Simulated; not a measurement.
# LiGa2F6: what a guessed cell relaxes into

The task: take a trial cell of LiGa2F6 to zero force and stress.

Program: an electronic-structure code. Level of theory: DFT PBE, scalar-relativistic, plane waves, PAW. These are calculated values, not measurements.

## 1. The structure to begin with

Symmetry: Fm-3m, No. 225, cubic system. Conventional cell: a = 7.691 Å, b = 7.691 Å, c = 7.691 Å, α = 90.00°, β = 90.00°, γ = 90.00°. Li (site symmetry m-3m) has 6 F at 1.84 Å as nearest neighbours. Ga (site symmetry -43m) has 12 F at 2.72 Å as nearest neighbours. F (site symmetry 4mm) is surrounded by 1 Li at 1.84 Å.

Structure file:

```xyz
9
Lattice="0.0000 3.8453 3.8453 3.8453 0.0000 3.8453 3.8453 3.8453 0.0000" Properties=species:S:1:pos:R:3 pbc="T T T"
Li    0.0000    0.0000    0.0000
Ga    1.9226    1.9226    1.9226
Ga    5.7679    5.7679    5.7679
F     1.8380    3.8453    3.8453
F     3.8453    1.8380    3.8453
F     5.8525    3.8453    3.8453
F     3.8453    5.8525    3.8453
F     3.8453    3.8453    1.8380
F     3.8453    3.8453    5.8525
```

The cell is invented: species swapped into a database cell of K2ReBr6 (Fm-3m, No. 225), with Ga on the K sites, Li on the Re sites and F on the Br sites. Lengths come from tabulated atomic sizes and are only a guess.

## 2. A first look at the guess

The input, input.yaml:

```yaml
crystal:
  lattice:
    - [0.0, 3.84529103, 3.84529103]
    - [3.84529103, 0.0, 3.84529103]
    - [3.84529103, 3.84529103, 0.0]
  atoms:
    - { symbol: Li, position: [0.0, 0.0, 0.0] }
    - { symbol: Ga, position: [0.25, 0.25, 0.25] }
    - { symbol: Ga, position: [0.75, 0.75, 0.75] }
    - { symbol: F, position: [0.76100001, 0.23899999, 0.23899999] }
    - { symbol: F, position: [0.23899999, 0.76100001, 0.23899999] }
    - { symbol: F, position: [0.23899999, 0.76100001, 0.76100001] }
    - { symbol: F, position: [0.76100001, 0.23899999, 0.76100001] }
    - { symbol: F, position: [0.23899999, 0.23899999, 0.76100001] }
    - { symbol: F, position: [0.76100001, 0.76100001, 0.23899999] }
basis:
  ecutwfc: 420
kpoints:
  mp_grid: { grid: [4, 4, 4] }
hamiltonian:
  xc: pbe
scf:
  occupations: { method: gaussian, width: 0.1 }
  lower_state_search: "off"
output:
  forces: true
  stress: true
  eigenvalues: true
```

Started as:

```
dft run input.yaml --threads 1 --pin off --max-ram 2048MiB --backend cpu --events-out ev --progress --plain --runs-dir out
```

Standard output, cut to the lines that bear on the results:

```text
[...]
SCF converged after 7 iterations
Free energy (F): -12617.792877 eV
[...]
E sigma→0 (E₀):  -12617.789061 eV
Entropy (-TS):   -0.007632 eV (-0.848 meV/atom)
Fermi energy:    2.433612 eV
[...]
--- Forces (eV/Å), atoms counted from 1 ---
  atom   1  Li    -0.00000000     0.00000000     0.00000000
  atom   2  Ga     0.00000000    -0.00000000     0.00000000
  atom   3  Ga     0.00000000    -0.00000000     0.00000000
  atom   4  F      0.73483509     0.00000000    -0.00000000
  atom   5  F     -0.00000000     0.73483509    -0.00000000
  atom   6  F     -0.73483509    -0.00000000    -0.00000000
  atom   7  F      0.00000000    -0.73483509     0.00000000
  atom   8  F      0.00000000    -0.00000000     0.73483509
[...]
--- Stress (GPa, compression-positive) ---
      -11.390581      -0.000000      -0.000000
       -0.000000     -11.390581       0.000000
        0.000000      -0.000000     -11.390581
  P = ⅓ Tr σ = -11.3906 GPa (-113.906 kbar)
--- Band table (eV; the first three rows and the last of 8) ---
[...]
```

Wall time 4.6 s (1 thread of Arm Neoverse N1, shared host); peak memory 0.37 GiB.

The probe gives pressure -11.4 GPa, largest force 0.73 eV/Å, gap on this mesh none (metal). A guess like this is first relaxed loosely on the coarse mesh.

## 3. Spin check on a coarse mesh

The input, input.yaml:

```yaml
crystal:
  lattice:
    - [0.0, 3.84529103, 3.84529103]
    - [3.84529103, 0.0, 3.84529103]
    - [3.84529103, 3.84529103, 0.0]
  atoms:
    - { symbol: Li, position: [0.0, 0.0, 0.0] }
    - { symbol: Ga, position: [0.25, 0.25, 0.25] }
    - { symbol: Ga, position: [0.75, 0.75, 0.75] }
    - { symbol: F, position: [0.76100001, 0.23899999, 0.23899999], spin: 1.0 }
    - { symbol: F, position: [0.23899999, 0.76100001, 0.23899999], spin: 1.0 }
    - { symbol: F, position: [0.23899999, 0.76100001, 0.76100001], spin: 1.0 }
    - { symbol: F, position: [0.76100001, 0.23899999, 0.76100001], spin: 1.0 }
    - { symbol: F, position: [0.23899999, 0.23899999, 0.76100001], spin: 1.0 }
    - { symbol: F, position: [0.76100001, 0.76100001, 0.23899999], spin: 1.0 }
basis:
  ecutwfc: 420
kpoints:
  mp_grid: { grid: [4, 4, 4] }
hamiltonian:
  xc: pbe
scf:
  occupations: { method: gaussian, width: 0.1 }
  lower_state_search: "off"
output:
  forces: true
  stress: true
  eigenvalues: true
  populations: true
magnetization:
  spin_polarized: true
```

Started as:

```
dft run input.yaml --threads 1 --pin off --max-ram 2048MiB --backend cpu --events-out ev --progress --plain --runs-dir out
```

Standard output, cut to the lines that bear on the results:

```text
[...]
SCF converged after 16 iterations
Magnetization: 0.0000 μB (35.5000 up, 35.5000 down)
Absolute magnetization: 0.0000 μB (∫|ρ↑−ρ↓|, with the PAW one-centre terms)
Spin contamination: 0.0000 ħ² per cell (⟨S²⟩ above its minimum at these occupations)
[...]
Free energy (F): -12617.792877 eV
[...]
E sigma→0 (E₀):  -12617.789061 eV
Entropy (-TS):   -0.007632 eV (-0.848 meV/atom)
Fermi energy:    2.433581 eV
[...]
--- Band table (eV; the first three rows and the last of 16) ---
[...]
--- Löwdin populations: 9 sites ---
  site symbol       q [e]    m [muB]
     0     Li      2.2479    -0.0000
     1     Ga     12.0157     0.0000
     2     Ga     12.0157     0.0000
     3      F      7.4264     0.0000
     4      F      7.4264     0.0000
     5      F      7.4264     0.0000
     6      F      7.4264     0.0000
     7      F      7.4264     0.0000
     8      F      7.4264     0.0000
  spilling = 0.002286 (of n_electrons = 71.000000)
```

Run time: 18 s. Hardware: 1 thread of Arm Neoverse N1, shared host; peak memory 0.41 GiB.

Per atom:

| atom | Löwdin electrons |
| --- | --- |
| Li1 | 2.25 |
| Ga2 | 12.02 |
| Ga3 | 12.02 |
| F4 | 7.43 |
| F5 | 7.43 |
| F6 | 7.43 |
| F7 | 7.43 |
| F8 | 7.43 |
| F9 | 7.43 |

The Löwdin counts miss 0.16 of the 71 electrons, which the atomic orbitals do not span, so they are no charges.

The same cell is solved with trial moments on F. The largest site moment that stays is 0.00 μB and the cell's total 0.00 μB. The workflow keeps spin only above 0.25 μB on a site, so the next run goes without spin.

(Continued in part 2 of 3.)
